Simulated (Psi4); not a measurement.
# WCl4O (SMILES O=[W](Cl)(Cl)(Cl)Cl) at SVWN5/def2-SVP (core potential)

Aim: the energy change on altering one bond length of WCl4O at SVWN5/def2-SVP (core potential), from 2 runs. 

The results are computed with Psi4 1.11.

1 further run of the same task is left out (set aside as unsound or not needed).

## 1. Starting point

WCl4O has 6 atoms, charge 0, and is taken as a singlet. SMILES: `O=[W](Cl)(Cl)(Cl)Cl`. The shape is that of a PBE0-D4/def2-TZVP optimisation.

Bond lengths: O1–W2 1.668 Å, W2–Cl3 2.287 Å, W2–Cl4 2.287 Å, W2–Cl5 2.287 Å, W2–Cl6 2.287 Å. Angles: O1–W2–Cl3 104.0°, O1–W2–Cl4 103.9°, O1–W2–Cl5 103.9°, O1–W2–Cl6 103.9°, Cl3–W2–Cl4 152.1°, Cl3–W2–Cl5 86.7°, Cl3–W2–Cl6 86.7°, Cl4–W2–Cl5 86.7°, Cl4–W2–Cl6 86.7°, Cl5–W2–Cl6 152.1°.

## 2. A single-point energy at SVWN5/def2-SVP (core potential)

Contents of job.inp:

```
memory 2200 mb

molecule {
  0 1
  O
  W 1 R2
  Cl 2 R3 1 A3
  Cl 2 R4 1 A4 3 D4
  Cl 2 R5 1 A5 4 D5
  Cl 2 R6 1 A6 5 D6

  R2 = 1.667528
  R3 = 2.287223
  A3 = 103.95069
  R4 = 2.287233
  A4 = 103.94986
  D4 = -179.9998
  R5 = 2.287237
  A5 = 103.94195
  D5 = -89.99998
  R6 = 2.287241
  A6 = 103.94264
  D6 = 179.99978
  symmetry c1
  no_reorient
  no_com
}

set {
  basis                def2-SVP
  puream               true
  e_convergence        1e-09
  d_convergence        1e-08
  scf_type             pk
  dft_radial_points    99
  dft_spherical_points 590
}

energy_value, wavefunction = energy('scf', dft_functional={"name": "SVWN5", "x_functionals": {"LDA_X": {}}, "c_functionals": {"LDA_C_VWN": {}}}, return_wfn=True)
oeprop(wavefunction, 'WIBERG_LOWDIN_INDICES', 'MAYER_INDICES', 'MULLIKEN_CHARGES')
```

On the command line:

```console
psi4 -i job.inp -o job.out -n 1
```

job.out:

```text
[...]
    !!!  WARNING: ECP capability is in beta. Please check occupations closely.  !!!
[...]
  Running in c1 symmetry.
[...]
  Nuclear repulsion =  611.276170207687755
[...]
  Multiplicity = 1
[...]
  Nalpha       = 45
  Nbeta        = 45
[...]
    Number of basis functions: 118
[...]
   @RKS iter   1: -1975.40213378178873    1.38740e-01   1.11523e-02 ADIIS/DIIS
[...]
   @RKS iter  16: -1976.19681761701759   -6.13909e-12   4.39723e-09 DIIS
[...]
    Orbital Energies [Eh]
    ---------------------
    Doubly Occupied:
       1A   -100.305378     2A   -100.305361     3A   -100.305342
       4A   -100.305336     5A    -18.695155     6A     -9.168856
       7A     -9.168836     8A     -9.168830     9A     -9.168824
      10A     -7.031148    11A     -7.031112    12A     -7.031107
      13A     -7.031099    14A     -7.026488    15A     -7.026468
      16A     -7.026464    17A     -7.026456    18A     -7.026219
      19A     -7.026214    20A     -7.026214    21A     -7.026208
      22A     -2.969774    23A     -1.677229    24A     -1.659320
      25A     -1.659320    26A     -0.883001    27A     -0.788515
      28A     -0.765606    29A     -0.761383    30A     -0.761376
      31A     -0.432195    32A     -0.430741    33A     -0.430740
      34A     -0.419475    35A     -0.414268    36A     -0.404690
[...]
  @RKS Final Energy: -1976.19681761701759
   => Energetics <=
    Nuclear Repulsion Energy =            611.2761702076877555
    One-Electron Energy =               -3975.1547916835738761
    Two-Electron Energy =                1510.2143163990508583
    DFT Exchange-Correlation Energy =    -122.5325125401822675
    Empirical Dispersion Energy =           0.0000000000000000
    VV10 Nonlocal Energy =                  0.0000000000000000
    Total Energy =                      -1976.1968176170175866
[...]
 Multipole Moments:
 ------------------------------------------------------------------------------------
     Multipole            Electronic (a.u.)      Nuclear  (a.u.)        Total (a.u.)
 ------------------------------------------------------------------------------------
 L = 1.  Multiply by 2.5417464519 to convert [e a0] to [Debye]
 Dipole X            :          0.0000871           -0.0000730            0.0000140
 Dipole Y            :         -0.0004072            0.0003834           -0.0000238
 Dipole Z            :        -20.0970585           20.3854505            0.2883921
 Magnitude           :                                                    0.2883921
[...]
  Mulliken Charges: (a.u.)
   Center  Symbol    Alpha    Beta     Spin     Total
       1     O     4.07091  4.07091  0.00000 -0.14181
       2     W     6.71572  6.71572  0.00000  0.56856
       3    CL     8.55334  8.55334  0.00000 -0.10668
       4    CL     8.55334  8.55334  0.00000 -0.10668
       5    CL     8.55334  8.55334  0.00000 -0.10669
       6    CL     8.55335  8.55335  0.00000 -0.10669
   Total alpha = 45.00000, Total beta = 45.00000, Total charge = -0.00000
  Mayer Bond Indices:
[...]
```

Wall time 9.9 s (1 thread of Intel Xeon 6975P-C (Granite Rapids), shared host); peak memory 0.66 GiB.

## 3. The distorted shape: energy and forces at SVWN5/def2-SVP (core potential)

Contents of input.dat:

```
memory 2.2 GB

molecule molecule1 {
  0 1
  O
  W 1 1.9177
  Cl 2 2.287223 1 103.95067
  Cl 2 2.287233 1 103.94987 3 -179.99979
  Cl 2 2.287237 1 103.94196 4 -89.99999
  Cl 2 2.287241 1 103.94263 5 179.99978
  symmetry c1
  no_reorient
  no_com
}

set basis def2-SVP
set puream true
set e_convergence 1e-09
set d_convergence 1e-08
set scf_type pk
set dft_radial_points 99
set dft_spherical_points 590

gradient("scf", dft_functional={"name": "SVWN5", "x_functionals": {"LDA_X": {}}, "c_functionals": {"LDA_C_VWN": {}}})
print_variables()
```

On the command line:

```console
psi4 -i input.dat -o output.dat -n 1
```

output.dat, cut to the lines that bear on the results:

```text
[...]
    !!!  WARNING: ECP capability is in beta. Please check occupations closely.  !!!
[...]
  Running in c1 symmetry.
[...]
  Nuclear repulsion =  601.623359859525749
[...]
  Multiplicity = 1
[...]
  Nalpha       = 45
  Nbeta        = 45
[...]
    Number of basis functions: 118
[...]
   @RKS iter   1: -1975.24290781654463    4.40345e-01   1.13098e-02 DIIS/ADIIS
[...]
   @RKS iter  15: -1976.15780096613571   -1.59162e-12   7.00844e-09 DIIS
[...]
  @RKS Final Energy: -1976.15780096613571
   => Energetics <=
    Nuclear Repulsion Energy =            601.6233598595257490
    One-Electron Energy =               -3955.8107363603048725
    Two-Electron Energy =                1500.4136715562885911
    DFT Exchange-Correlation Energy =    -122.3840960216452061
    Empirical Dispersion Energy =           0.0000000000000000
    VV10 Nonlocal Energy =                  0.0000000000000000
    Total Energy =                      -1976.1578009661357100
[...]
 Multipole Moments:
 ------------------------------------------------------------------------------------
     Multipole            Electronic (a.u.)      Nuclear  (a.u.)        Total (a.u.)
 ------------------------------------------------------------------------------------
 L = 1.  Multiply by 2.5417464519 to convert [e a0] to [Debye]
 Dipole X            :          0.0000973           -0.0000815            0.0000158
 Dipole Y            :         -0.0004016            0.0003792           -0.0000225
 Dipole Z            :        -17.8962102           18.6060719            0.7098617
 Magnitude           :                                                    0.7098617
[...]
  -Total Gradient:
     Atom            X                  Y                   Z
    ------   -----------------  -----------------  -----------------
       1        0.000000383166     0.000000512957    -0.145343804684
       2        0.000000599689    -0.000003267469     0.144543889764
       3        0.000000123781    -0.003476288110     0.000203705401
       4       -0.000000647636     0.003479288067     0.000203898416
       5        0.003478209790     0.000000286934     0.000202885236
       6       -0.003478667307    -0.000000533597     0.000203505281
[...]
```

It took 17 s on 1 thread of Intel Xeon 6975P-C (Granite Rapids), shared host; peak memory 0.69 GiB.

## 4. Outcome

Level: SVWN5/def2-SVP (core potential).

```
                                                         quantity           value
                                        first shape: total energy  -1976.19682 Eh
                                       first shape: dipole moment          0.73 D
                                         first shape: HOMO energy        -7.69 eV
                                         first shape: LUMO energy        -5.63 eV
                                       first shape: HOMO–LUMO gap         2.06 eV
                                    distorted shape: total energy  -1976.15780 Eh
                                   distorted shape: dipole moment          1.80 D
                                     distorted shape: HOMO energy        -7.86 eV
                                     distorted shape: LUMO energy        -5.76 eV
                                   distorted shape: HOMO–LUMO gap         2.10 eV
                        distorted shape: largest force on an atom      7.474 eV/Å
energy change with the O1–W2 bond stretched from 1.668 to 1.918 Å        1.062 eV
```

In words: With the O1–W2 bond stretched from 1.668 to 1.918 Å the energy rises by 1.06 eV (102 kJ/mol). The first shape isn't relaxed at this level, so the change isn't measured from a minimum.
